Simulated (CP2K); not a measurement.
# UBLYP-D3(BJ)/DZVP-MOLOPT-SR-GTH (core potential) run of C2H4ClSi (SMILES C=C[SiH]Cl)

Aim: the vertical doublet–quartet gap of C2H4ClSi at UBLYP-D3(BJ)/DZVP-MOLOPT-SR-GTH (core potential), from 2 runs. 

Program for the calculation: CP2K 2026.2.

### Step 1. The structure to begin with

C2H4ClSi: 8 atoms, total charge 0, spin state doublet. SMILES: `C=C[SiH]Cl`. The coordinates come from a PBE0-D4/def2-TZVP relaxation.

Bond lengths: C1–C2 1.335 Å, C2–Si3 1.841 Å, Si3–Cl4 2.059 Å, C1–H5 1.087 Å, C1–H6 1.086 Å, C2–H7 1.088 Å, Si3–H8 1.489 Å. Angles: C1–C2–Si3 122.0°, C2–Si3–Cl4 111.3°, C1–C2–H7 119.1°, Si3–C2–H7 118.7°, C2–C1–H5 121.9°, C2–C1–H6 122.0°, C2–Si3–H8 111.0°, Cl4–Si3–H8 109.0°, H5–C1–H6 116.1°.

### Step 2. A single-point energy at UBLYP-D3(BJ)/DZVP-MOLOPT-SR-GTH (core potential)

File molecule.xyz:

```xyz
8

C      0.647000     1.027000    -0.659700
C      0.628500    -0.066700     0.105400
Si    -0.903600    -0.642600     0.947100
Cl    -1.031600    -2.697900     0.941300
H     -0.256900     1.588200    -0.880600
H      1.563900     1.404900    -1.102500
H      1.561300    -0.591000     0.301600
H     -2.116300    -0.079100     0.291500
```

File run.inp:

```
&GLOBAL
  PROJECT run
  RUN_TYPE ENERGY
  PRINT_LEVEL MEDIUM
&END GLOBAL

&FORCE_EVAL
  METHOD QS
  &DFT
    BASIS_SET_FILE_NAME BASIS_MOLOPT
    POTENTIAL_FILE_NAME GTH_POTENTIALS
    CHARGE 0
    MULTIPLICITY 2
    SPIN_POLARIZED T
    &QS
      METHOD GPW
      EPS_DEFAULT 1.0E-10
    &END QS
    &MGRID
      CUTOFF 400
      REL_CUTOFF 50
      NGRIDS 4
    &END MGRID
    &POISSON
      PERIODIC NONE
      POISSON_SOLVER MULTIPOLE
    &END POISSON
    &SCF
      SCF_GUESS ATOMIC
      EPS_SCF 1.0E-05
      MAX_SCF 40
      &OT ON
        MINIMIZER DIIS
        PRECONDITIONER FULL_ALL
      &END OT
      &OUTER_SCF
        EPS_SCF 1.0E-05
        MAX_SCF 2
      &END OUTER_SCF
    &END SCF
    &XC
      &XC_FUNCTIONAL BLYP
      &END XC_FUNCTIONAL
      &VDW_POTENTIAL
        POTENTIAL_TYPE PAIR_POTENTIAL
        &PAIR_POTENTIAL
          TYPE DFTD3(BJ)
          PARAMETER_FILE_NAME dftd3.dat
          REFERENCE_FUNCTIONAL BLYP
          R_CUTOFF 15
        &END PAIR_POTENTIAL
      &END VDW_POTENTIAL
    &END XC
    &PRINT
      &MOMENTS
        PERIODIC F
        REFERENCE COM
        MAX_MOMENT 1
      &END MOMENTS
      &MO_CUBES
        NLUMO 2
        NHOMO -1
        WRITE_CUBE F
      &END MO_CUBES
      &HIRSHFELD OFF
      &END HIRSHFELD
    &END PRINT
  &END DFT
  &SUBSYS
    &CELL
      ABC [angstrom] 10.7 11.3 9
      PERIODIC NONE
    &END CELL
    &TOPOLOGY
      COORD_FILE_NAME molecule.xyz
      COORD_FILE_FORMAT XYZ
      &CENTER_COORDINATES
      &END CENTER_COORDINATES
    &END TOPOLOGY
    &KIND C
      BASIS_SET DZVP-MOLOPT-SR-GTH-q4
      POTENTIAL GTH-BLYP-q4
    &END KIND
    &KIND Si
      BASIS_SET DZVP-MOLOPT-SR-GTH-q4
      POTENTIAL GTH-BLYP-q4
    &END KIND
    &KIND Cl
      BASIS_SET DZVP-MOLOPT-SR-GTH-q7
      POTENTIAL GTH-BLYP-q7
    &END KIND
    &KIND H
      BASIS_SET DZVP-MOLOPT-SR-GTH-q1
      POTENTIAL GTH-BLYP-q1
    &END KIND
  &END SUBSYS
&END FORCE_EVAL
```

On the command line:

```sh
OMP_NUM_THREADS=1 cp2k.psmp -i run.inp > run.out 2>&1
```

Log:

```text
CP2K| version string:                                       CP2K version 2026.2
[...]
 GLOBAL| Method name                                                        CP2K
[...]
 GLOBAL| Run type                                                         ENERGY
[...]
 DFT| Spin unrestricted (spin-polarized) Kohn-Sham calculation               UKS
 DFT| Multiplicity                                                             2
[...]
 DFT| Charge                                                                   0
[...]
 FUNCTIONAL| BECKE88:
 FUNCTIONAL| LYP:
[...]
 QS| Method:                                                                 GPW
[...]
 QS| Density cutoff [a.u.]:                                                200.0
[...]
 QS| Relative density cutoff [a.u.]:                                        25.0
[...]
                             - Atoms:                                          8
[...]
                             - Spherical basis functions:                     72
[...]
 Number of electrons:                                                         12
[...]
     1 OT DIIS     0.15E+00    2.4     0.09006462       -30.2446094646 -3.02E+01
[...]
    31 OT DIIS     0.15E+00    2.7     0.00000790       -32.5149521247 -9.24E-08
  *** SCF run converged in    31 steps ***
[...]
  Overlap energy of the core charge distribution:               0.00000184353377
  Self energy of the core charge distribution:                -76.31563417645921
  Core Hamiltonian energy:                                     20.34763042837896
  Hartree energy:                                              32.35482998368364
  Exchange-correlation energy:                                 -8.88601940450726
  Dispersion energy:                                           -0.01576079929392
  Total energy:                                               -32.51495212466403
[...]
                     Mulliken Population Analysis
 #  Atom  Element  Kind  Atomic population (alpha,beta) Net charge  Spin moment
       1     C        1         2.108521     1.960608    -0.069129     0.147913
       2     C        1         2.044655     2.069298    -0.113952    -0.024643
       3     Si       2         2.298325     1.536952     0.164723     0.761373
       4     Cl       3         3.620204     3.544581    -0.164785     0.075622
       5     H        4         0.476832     0.479349     0.043819    -0.002517
       6     H        4         0.476473     0.474124     0.049403     0.002349
       7     H        4         0.472378     0.473674     0.053947    -0.001296
       8     H        4         0.502612     0.461414     0.035974     0.041198
 # Total charge and spin       12.000000    11.000000    -0.000000     1.000000
[...]
  Dipole moment [Debye]
    X=  0.6974415E+00 Y=  0.1547770E+01 Z= -0.4448213E+00  Total=      1.7549594
[...]
 HOMO - LUMO gap [eV] :    3.763240
 ENERGY| Total FORCE_EVAL ( QS ) energy [hartree]            -32.514952124664028
[...]
```

It took 86 s on 1 thread of Arm Neoverse V1, shared host; peak memory 1.1 GiB.

### Step 3. The quartet, same level

File qs.inp:

```
&GLOBAL
    PROJECT qs
    RUN_TYPE ENERGY
    PRINT_LEVEL MEDIUM
&END GLOBAL

&FORCE_EVAL
    METHOD QUICKSTEP
    &DFT
        BASIS_SET_FILE_NAME BASIS_MOLOPT
        POTENTIAL_FILE_NAME GTH_POTENTIALS
        CHARGE 0
        MULTIPLICITY 4
        LSD T
        # Quickstep
        &QS
            METHOD GPW
            EPS_DEFAULT 1.0E-10
        &END QS
        &MGRID
            CUTOFF 400
            REL_CUTOFF 50
            NGRIDS 4
        &END MGRID
        &POISSON
            PERIODIC NONE
            POISSON_SOLVER MULTIPOLE
        &END POISSON
        # SCF settings
        &SCF
            SCF_GUESS ATOMIC
            EPS_SCF 1.0E-05
            MAX_SCF 40
            &OT ON
                MINIMIZER DIIS
                PRECONDITIONER FULL_ALL
            &END OT
            &OUTER_SCF
                EPS_SCF 1.0E-05
                MAX_SCF 2
            &END OUTER_SCF
        &END SCF
        &XC
            &XC_FUNCTIONAL BLYP
            &END XC_FUNCTIONAL
            &VDW_POTENTIAL
                POTENTIAL_TYPE PAIR_POTENTIAL
                &PAIR_POTENTIAL
                    TYPE DFTD3(BJ)
                    PARAMETER_FILE_NAME dftd3.dat
                    REFERENCE_FUNCTIONAL BLYP
                    R_CUTOFF 15
                &END PAIR_POTENTIAL
            &END VDW_POTENTIAL
        &END XC
        &PRINT
            &MOMENTS
                PERIODIC F
                REFERENCE COM
                MAX_MOMENT 1
            &END MOMENTS
            &MO_CUBES
                NLUMO 2
                NHOMO -1
                WRITE_CUBE F
            &END MO_CUBES
            &HIRSHFELD OFF
            &END HIRSHFELD
        &END PRINT
    &END DFT
    &SUBSYS
        # vacuum box
        &CELL
            ABC [angstrom] 10.7 11.3 9
            PERIODIC NONE
        &END CELL
        &COORD
            SCALED T
            C    0.58628037   0.63998673   0.43533333
            C    0.58455140   0.54319912   0.52034444
            Si   0.44136449   0.49223451   0.61386667
            Cl   0.42940187   0.31034956   0.61322222
            H    0.50180374   0.68965044   0.41078889
            H    0.67197196   0.67342920   0.38613333
            H    0.67172897   0.49680088   0.54214444
            H    0.32802804   0.54210177   0.54102222
        &END COORD
        &KIND C
            BASIS_SET DZVP-MOLOPT-SR-GTH-q4
            POTENTIAL GTH-BLYP-q4
        &END KIND
        &KIND Si
            BASIS_SET DZVP-MOLOPT-SR-GTH-q4
            POTENTIAL GTH-BLYP-q4
        &END KIND
        &KIND Cl
            BASIS_SET DZVP-MOLOPT-SR-GTH-q7
            POTENTIAL GTH-BLYP-q7
        &END KIND
        &KIND H
            BASIS_SET DZVP-MOLOPT-SR-GTH-q1
            POTENTIAL GTH-BLYP-q1
        &END KIND
    &END SUBSYS
&END FORCE_EVAL
```

On the command line:

```sh
OMP_NUM_THREADS=1 cp2k.psmp -i qs.inp -o qs.out
```

Log, cut to the lines that bear on the results:

```text
CP2K| version string:                                       CP2K version 2026.2
[...]
 GLOBAL| Method name                                                        CP2K
[...]
 GLOBAL| Run type                                                         ENERGY
[...]
 DFT| Spin unrestricted (spin-polarized) Kohn-Sham calculation               UKS
 DFT| Multiplicity                                                             4
[...]
 DFT| Charge                                                                   0
[...]
 FUNCTIONAL| BECKE88:
 FUNCTIONAL| LYP:
[...]
 QS| Method:                                                                 GPW
[...]
 QS| Density cutoff [a.u.]:                                                200.0
[...]
 QS| Relative density cutoff [a.u.]:                                        25.0
[...]
                             - Atoms:                                          8
[...]
                             - Spherical basis functions:                     72
[...]
 Number of electrons:                                                         13
[...]
     1 OT DIIS     0.15E+00    2.4     0.10392675       -30.0425560080 -3.00E+01
[...]
    32 OT DIIS     0.15E+00    2.7     0.00000901       -32.3502161815 -9.04E-08
  *** SCF run converged in    32 steps ***
[...]
  Overlap energy of the core charge distribution:               0.00000184353457
  Self energy of the core charge distribution:                -76.31563417645921
  Core Hamiltonian energy:                                     20.69767632653269
  Hartree energy:                                              32.24081533981965
  Exchange-correlation energy:                                 -8.95731471551241
  Dispersion energy:                                           -0.01576079938477
  Total energy:                                               -32.35021618146946
[...]
                     Mulliken Population Analysis
 #  Atom  Element  Kind  Atomic population (alpha,beta) Net charge  Spin moment
       1     C        1         2.532477     1.547399    -0.079876     0.985078
       2     C        1         2.518305     1.574065    -0.092370     0.944240
       3     Si       2         2.375792     1.490704     0.133503     0.885088
[...]
  Dipole moment [Debye]
    X=  0.1053426E+01 Y=  0.1430689E+01 Z= -0.5401941E+00  Total=      1.8569836
[...]
 HOMO - LUMO gap [eV] :    1.329780
 ENERGY| Total FORCE_EVAL ( QS ) energy [hartree]            -32.350216181469463
[...]
```

Run time: 88 s. Hardware: 1 thread of Arm Neoverse V1, shared host; peak memory 1.1 GiB.

### Step 4. Summary of results

Level: UBLYP-D3(BJ)/DZVP-MOLOPT-SR-GTH (core potential).

| quantity | value |
| --- | --- |
| doublet: total energy | -32.51495 Eh |
| doublet: dipole moment | 1.75 D |
| doublet: HOMO energy (highest over α and β) | -4.59 eV |
| doublet: LUMO energy (lowest over α and β) | -3.05 eV |
| doublet: dispersion energy | -41.38 kJ/mol |
| doublet: ⟨S²⟩ | 0.755 |
| quartet: total energy | -32.35022 Eh |
| quartet: dipole moment | 1.86 D |
| quartet: HOMO energy (highest over α and β) | -2.40 eV |
| quartet: dispersion energy | -41.38 kJ/mol |
| quartet: ⟨S²⟩ | 3.758 |
| vertical energy of the quartet above the doublet | 4.483 eV |

At this shape the quartet lies 4.48 eV (103 kcal/mol) above the doublet.
